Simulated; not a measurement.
# SiBH5SNOF: geometry optimisation

Aim: relax SiBH5SNOF at this level.

Program: an electronic-structure code. Level of theory: RKS PBE-D4/def2-SVP. These are calculated values, not measurements.

## 1. The starting structure

SMILES `BS[Si](N)(O)F`, 11 atoms, charge 0, spin multiplicity 1.

Atoms are counted from 1 here; the program's logs count them from 0.

Bond lengths: B1–S2 1.779 Å, B1–H7 1.212 Å, B1–H8 1.220 Å, S2–Si3 2.199 Å, Si3–N4 1.703 Å, Si3–O5 1.654 Å, Si3–F6 1.632 Å, N4–H9 1.020 Å, N4–H10 1.020 Å, O5–H11 0.977 Å. Angles: S2–B1–H7 116.9°, S2–B1–H8 123.1°, H7–B1–H8 120.0°, B1–S2–Si3 103.0°, S2–Si3–N4 114.3°, S2–Si3–O5 109.8°, S2–Si3–F6 104.1°, N4–Si3–O5 108.5°, N4–Si3–F6 106.8°, O5–Si3–F6 113.4°, Si3–N4–H9 121.6°, Si3–N4–H10 121.5°, H9–N4–H10 113.0°, Si3–O5–H11 113.6°.

As a file:

```
B    -0.0794   -2.3231    0.3429
S     0.4221   -0.9042    1.2915
Si   -0.2565    0.7816    0.0540
N     0.7377    2.1614    0.1444
O    -0.3572    0.3112   -1.5280
F    -1.6973    1.1942    0.6994
H     0.1841   -3.4122    0.8052
H    -0.6693   -2.2381   -0.7213
H     0.7003    2.7957    0.9426
H     1.6174    2.2191   -0.3690
H    -0.5366   -0.6425   -1.6410
```

## 2. Relaxation

The input, input.yaml:

```yaml
crystal:
  periodic: [false, false, false]
  atoms:
    - { symbol: B, position_ang: [-0.079414, -2.323061, 0.342947] }
    - { symbol: S, position_ang: [0.422138, -0.904223, 1.291471] }
    - { symbol: Si, position_ang: [-0.256466, 0.781581, 0.054039] }
    - { symbol: "N", position_ang: [0.737742, 2.161446, 0.1444] }
    - { symbol: O, position_ang: [-0.357219, 0.311194, -1.527971] }
    - { symbol: F, position_ang: [-1.697272, 1.194229, 0.699371] }
    - { symbol: H, position_ang: [0.184067, -3.412212, 0.805155] }
    - { symbol: H, position_ang: [-0.669288, -2.238146, -0.721345] }
    - { symbol: H, position_ang: [0.700255, 2.795676, 0.94257] }
    - { symbol: H, position_ang: [1.617404, 2.219105, -0.36899] }
    - { symbol: H, position_ang: [-0.536647, -0.642489, -1.641048] }
basis:
  gaussian: { orbitals: def2-SVP }
hamiltonian:
  xc: pbe
  dispersion: d4
output:
  forces: true
relax:
  f_tol: 0.003
  max_steps: 120
```

The run is started by

```bash
$ dft run input.yaml --threads 1 --pin off --max-ram 2560MiB --backend cpu --events-out ev --progress --plain --runs-dir out
```

Log:

```text
Warning: RAYON_NUM_THREADS=1 ignored (pool sized by the plan → 1); use --threads N
The last accepted step is kept in <dir> (removed where the run ends without a failure and the disk answers)
Engine: dft, aarch64-unknown-linux-gnu
Functional definition: PBE
  parameter kappa = 0.804
  parameter beta = 0.06672455060314922
  exchange = pbe_x(kappa = kappa, mu = beta*pi^2/3)
  correlation = pbe_c(beta = beta)
1308 factors; their error is unknown
mean field evaluation 1: about -25687.7197 eV, gradient 8.5e1 eV
mean field evaluation 2: about -25640.7357 eV, gradient 1.7e2 eV
mean field evaluation 4: about -25701.3750 eV, gradient 1.4e1 eV
mean field evaluation 8: about -25701.7604 eV, gradient 3.2e-1 eV
mean field evaluation 16: about -25701.6816 eV, gradient 1.6e-3 eV
mean field -25701.68163654 eV, -944.5193789173 hartree, gradient 2.0e-5 eV, S^2 0.000000; 0 other end points of the search recorded, 0 dependent functions left out
the calculation of the forces begins
reference -25701.68167345 eV, -944.5193802738 hartree; 32, 32 occupied and 85, 85 virtual orbitals, 1308 factors
relax step   1: F+E_penalty+E_count = -25701.97666330 eV  Δ(F+E_penalty+E_count) = +0.000e0 eV  max|allowed force component| = 7.472e-3 eV/Å  Δτ_max = 0.0000 Å  (30 SCF iters, accepted)
these checks for a lower state are left out or cut short: starts, cluster_reference, orbital_swaps, neighbouring_geometries, increment
1308 factors; their error is unknown
mean field -25701.68156071 eV, -944.5193761305 hartree, gradient 1.3e-5 eV, S^2 0.000000; 0 other end points of the search recorded, 0 dependent functions left out
the calculation of the forces begins
reference -25701.68159759 eV, -944.5193774859 hartree; 32, 32 occupied and 85, 85 virtual orbitals, 1308 factors
relax step   2: F+E_penalty+E_count = -25701.97662302 eV  Δ(F+E_penalty+E_count) = +4.027e-5 eV  max|allowed force component| = 2.496e-2 eV/Å  Δτ_max = 0.0057 Å  (31 SCF iters, rejected (line search))
these checks for a lower state are left out or cut short: starts, cluster_reference, orbital_swaps, neighbouring_geometries, increment
1308 factors; their error is unknown
mean field evaluation 32: about -25701.6816 eV, gradient 1.0e-5 eV
mean field -25701.68163838 eV, -944.5193789849 hartree, gradient 1.0e-5 eV, S^2 0.000000; 0 other end points of the search recorded, 0 dependent functions left out
the calculation of the forces begins
reference -25701.68167528 eV, -944.5193803410 hartree; 32, 32 occupied and 85, 85 virtual orbitals, 1308 factors
relax step   3: F+E_penalty+E_count = -25701.97667452 eV  Δ(F+E_penalty+E_count) = -1.123e-5 eV  max|allowed force component| = 3.767e-3 eV/Å  Δτ_max = 0.0019 Å  (23 SCF iters, accepted)
these checks for a lower state are left out or cut short: starts, cluster_reference, orbital_swaps, neighbouring_geometries, increment
1308 factors; their error is unknown
mean field -25701.68164092 eV, -944.5193790783 hartree, gradient 4.1e-5 eV, S^2 0.000000; 0 other end points of the search recorded, 0 dependent functions left out
the calculation of the forces begins
reference -25701.68167782 eV, -944.5193804344 hartree; 32, 32 occupied and 85, 85 virtual orbitals, 1308 factors
relax step   4: F+E_penalty+E_count = -25701.97667641 eV  Δ(F+E_penalty+E_count) = -1.892e-6 eV  max|allowed force component| = 4.200e-3 eV/Å  Δτ_max = 0.0005 Å  (20 SCF iters, accepted)
these checks for a lower state are left out or cut short: starts, cluster_reference, orbital_swaps, neighbouring_geometries, increment
1308 factors; their error is unknown
mean field -25701.68166418 eV, -944.5193799331 hartree, gradient 6.8e-6 eV, S^2 0.000000; 0 other end points of the search recorded, 0 dependent functions left out
the calculation of the forces begins
reference -25701.68170106 eV, -944.5193812886 hartree; 32, 32 occupied and 85, 85 virtual orbitals, 1308 factors
relax step   5: F+E_penalty+E_count = -25701.97668740 eV  Δ(F+E_penalty+E_count) = -1.098e-5 eV  max|allowed force component| = 6.148e-3 eV/Å  Δτ_max = 0.0041 Å  (24 SCF iters, accepted)
these checks for a lower state are left out or cut short: starts, cluster_reference, orbital_swaps, neighbouring_geometries, increment
1308 factors; their error is unknown
mean field -25701.68168808 eV, -944.5193808115 hartree, gradient 2.2e-5 eV, S^2 0.000000; 0 other end points of the search recorded, 0 dependent functions left out
the calculation of the forces begins
reference -25701.68172495 eV, -944.5193821665 hartree; 32, 32 occupied and 85, 85 virtual orbitals, 1308 factors
relax step   6: F+E_penalty+E_count = -25701.97669563 eV  Δ(F+E_penalty+E_count) = -8.236e-6 eV  max|allowed force component| = 8.945e-3 eV/Å  Δτ_max = 0.0037 Å  (23 SCF iters, accepted)
these checks for a lower state are left out or cut short: starts, cluster_reference, orbital_swaps, neighbouring_geometries, increment
1308 factors; their error is unknown
mean field -25701.68173947 eV, -944.5193826998 hartree, gradient 1.3e-5 eV, S^2 0.000000; 0 other end points of the search recorded, 0 dependent functions left out
the calculation of the forces begins
reference -25701.68177630 eV, -944.5193840534 hartree; 32, 32 occupied and 85, 85 virtual orbitals, 1308 factors
relax step   7: F+E_penalty+E_count = -25701.97671200 eV  Δ(F+E_penalty+E_count) = -1.637e-5 eV  max|allowed force component| = 1.079e-2 eV/Å  Δτ_max = 0.0090 Å  (31 SCF iters, accepted)
these checks for a lower state are left out or cut short: starts, cluster_reference, orbital_swaps, neighbouring_geometries, increment
1308 factors; their error is unknown
mean field -25701.68179796 eV, -944.5193848493 hartree, gradient 1.3e-5 eV, S^2 0.000000; 0 other end points of the search recorded, 0 dependent functions left out
the calculation of the forces begins
reference -25701.68183476 eV, -944.5193862017 hartree; 32, 32 occupied and 85, 85 virtual orbitals, 1308 factors
relax step   8: F+E_penalty+E_count = -25701.97672657 eV  Δ(F+E_penalty+E_count) = -1.457e-5 eV  max|allowed force component| = 8.173e-3 eV/Å  Δτ_max = 0.0094 Å  (31 SCF iters, accepted)
these checks for a lower state are left out or cut short: starts, cluster_reference, orbital_swaps, neighbouring_geometries, increment
1308 factors; their error is unknown
mean field evaluation 64: about -25701.7600 eV, gradient 2.1e-1 eV
mean field -25701.68180433 eV, -944.5193850833 hartree, gradient 6.9e-6 eV, S^2 0.000000; 0 other end points of the search recorded, 0 dependent functions left out
the calculation of the forces begins
reference -25701.68184111 eV, -944.5193864351 hartree; 32, 32 occupied and 85, 85 virtual orbitals, 1308 factors
relax step   9: F+E_penalty+E_count = -25701.97672931 eV  Δ(F+E_penalty+E_count) = -2.742e-6 eV  max|allowed force component| = 7.000e-3 eV/Å  Δτ_max = 0.0071 Å  (24 SCF iters, accepted)
these checks for a lower state are left out or cut short: starts, cluster_reference, orbital_swaps, neighbouring_geometries, increment
1308 factors; their error is unknown
mean field -25701.68179397 eV, -944.5193847029 hartree, gradient 1.4e-5 eV, S^2 0.000000; 0 other end points of the search recorded, 0 dependent functions left out
the calculation of the forces begins
reference -25701.68183069 eV, -944.5193860520 hartree; 32, 32 occupied and 85, 85 virtual orbitals, 1308 factors
relax step  10: F+E_penalty+E_count = -25701.97664960 eV  Δ(F+E_penalty+E_count) = +7.972e-5 eV  max|allowed force component| = 2.580e-2 eV/Å  Δτ_max = 0.0210 Å  (30 SCF iters, rejected (line search))
these checks for a lower state are left out or cut short: starts, cluster_reference, orbital_swaps, neighbouring_geometries, increment
1308 factors; their error is unknown
mean field -25701.68183669 eV, -944.5193862726 hartree, gradient 7.9e-5 eV, S^2 0.000000; 0 other end points of the search recorded, 0 dependent functions left out
the calculation of the forces begins
reference -25701.68187347 eV, -944.5193876242 hartree; 32, 32 occupied and 85, 85 virtual orbitals, 1308 factors
relax step  11: F+E_penalty+E_count = -25701.97673507 eV  Δ(F+E_penalty+E_count) = -5.760e-6 eV  max|allowed force component| = 3.188e-3 eV/Å  Δτ_max = 0.0014 Å  (20 SCF iters, accepted)
these checks for a lower state are left out or cut short: starts, cluster_reference, orbital_swaps, neighbouring_geometries, increment
1308 factors; their error is unknown
mean field -25701.68183438 eV, -944.5193861878 hartree, gradient 1.3e-5 eV, S^2 0.000000; 0 other end points of the search recorded, 0 dependent functions left out
the calculation of the forces begins
reference -25701.68187116 eV, -944.5193875394 hartree; 32, 32 occupied and 85, 85 virtual orbitals, 1308 factors
relax step  12: F+E_penalty+E_count = -25701.97673505 eV  Δ(F+E_penalty+E_count) = +2.194e-8 eV  max|allowed force component| = 3.826e-3 eV/Å  Δτ_max = 0.0009 Å  (22 SCF iters, rejected (line search))
these checks for a lower state are left out or cut short: starts, cluster_reference, orbital_swaps, neighbouring_geometries, increment
1308 factors; their error is unknown
mean field -25701.68182695 eV, -944.5193859146 hartree, gradient 8.8e-5 eV, S^2 0.000000; 0 other end points of the search recorded, 0 dependent functions left out
the calculation of the forces begins
reference -25701.68186373 eV, -944.5193872662 hartree; 32, 32 occupied and 85, 85 virtual orbitals, 1308 factors
relax step  13: F+E_penalty+E_count = -25701.97673574 eV  Δ(F+E_penalty+E_count) = -6.641e-7 eV  max|allowed force component| = 2.030e-3 eV/Å  Δτ_max = 0.0004 Å  (19 SCF iters, accepted)
1308 factors; their error is unknown
mean field evaluation 96: about -25701.3730 eV, gradient 1.4e1 eV
mean field -25701.68182695 eV, -944.5193859146 hartree, gradient 8.8e-5 eV, S^2 0.000000; 1 other end points of the search recorded, 0 dependent functions left out
the calculation of the forces begins
reference -25701.68186373 eV, -944.5193872662 hartree; 32, 32 occupied and 85, 85 virtual orbitals, 1308 factors
Total energy: -25701.97677252 eV, -944.5302249644 hartree
Atom 0 at    -0.070305    -2.323018     0.338253 Å, force    -0.000740     0.000905    -0.000124 eV/Å
Atom 1 at     0.396391    -0.901765     1.300892 Å, force    -0.000215    -0.000587    -0.000434 eV/Å
Atom 2 at    -0.265912     0.785792     0.056921 Å, force     0.000318     0.001331     0.000236 eV/Å
Atom 3 at     0.740651     2.157350     0.142394 Å, force    -0.001690    -0.002030    -0.000428 eV/Å
Atom 4 at    -0.371165     0.311447    -1.523352 Å, force    -0.000431    -0.000514     0.000333 eV/Å
Atom 5 at    -1.701978     1.214550     0.701982 Å, force     0.000268    -0.000027    -0.000258 eV/Å
Atom 6 at     0.193584    -3.410019     0.805155 Å, force     0.000091    -0.000334    -0.000385 eV/Å
Atom 7 at    -0.638766    -2.244006    -0.738200 Å, force     0.000774    -0.000195     0.001100 eV/Å
Atom 8 at     0.711000     2.792615     0.940188 Å, force     0.000391     0.000306     0.000416 eV/Å
Atom 9 at     1.621589     2.202951    -0.370286 Å, force     0.000944     0.000883    -0.000187 eV/Å
Atom 10 at    -0.549790    -0.642797    -1.633348 Å, force     0.000290     0.000263    -0.000269 eV/Å
Dipole moment:     0.369764     0.157156    -0.041973 e Å
```

Wall time 64 s (1 thread of Arm Neoverse V2, shared host); peak memory 0.22 GiB.

The steps of the relaxation:

```csv
step,energy from step 1 (eV),largest force component (eV/Å)
1,0.0000,0.0075
2,0.0000,0.0250
3,0.0000,0.0038
4,0.0000,0.0042
5,0.0000,0.0061
6,0.0000,0.0089
7,0.0000,0.0108
8,-0.0001,0.0082
9,-0.0001,0.0070
10,0.0000,0.0258
11,-0.0001,0.0032
12,-0.0001,0.0038
13,-0.0001,0.0020
```

Bonds that changed most:

```csv
bond,before (Å),after (Å),change (Å)
Si3–N4,1.703,1.703,+0.000
Si3–O5,1.654,1.653,-0.000
N4–H10,1.020,1.020,+0.000
Si3–F6,1.632,1.632,-0.000
B1–H8,1.220,1.220,+0.000
N4–H9,1.020,1.020,+0.000
S2–Si3,2.199,2.199,+0.000
O5–H11,0.977,0.977,+0.000
```

## 3. Summary of results

| quantity | value |
| --- | --- |
| energy gained | 0.0001 eV |
| root mean square move | 0.018 Å |
| dipole moment | 1.94 D |

What this shows: Bond lengths: B1–S2 1.779 Å, B1–H7 1.212 Å, B1–H8 1.220 Å, S2–Si3 2.199 Å, Si3–N4 1.703 Å, Si3–O5 1.653 Å, Si3–F6 1.632 Å, N4–H9 1.020 Å, N4–H10 1.020 Å, O5–H11 0.977 Å. Angles: S2–B1–H7 116.8°, S2–B1–H8 123.2°, H7–B1–H8 120.0°, B1–S2–Si3 103.2°, S2–Si3–N4 114.3°, S2–Si3–O5 109.9°, S2–Si3–F6 104.1°, N4–Si3–O5 108.5°, N4–Si3–F6 106.8°, O5–Si3–F6 113.4°, Si3–N4–H9 121.6°, Si3–N4–H10 121.4°, H9–N4–H10 113.0°, Si3–O5–H11 113.5°. No frequencies were computed here.
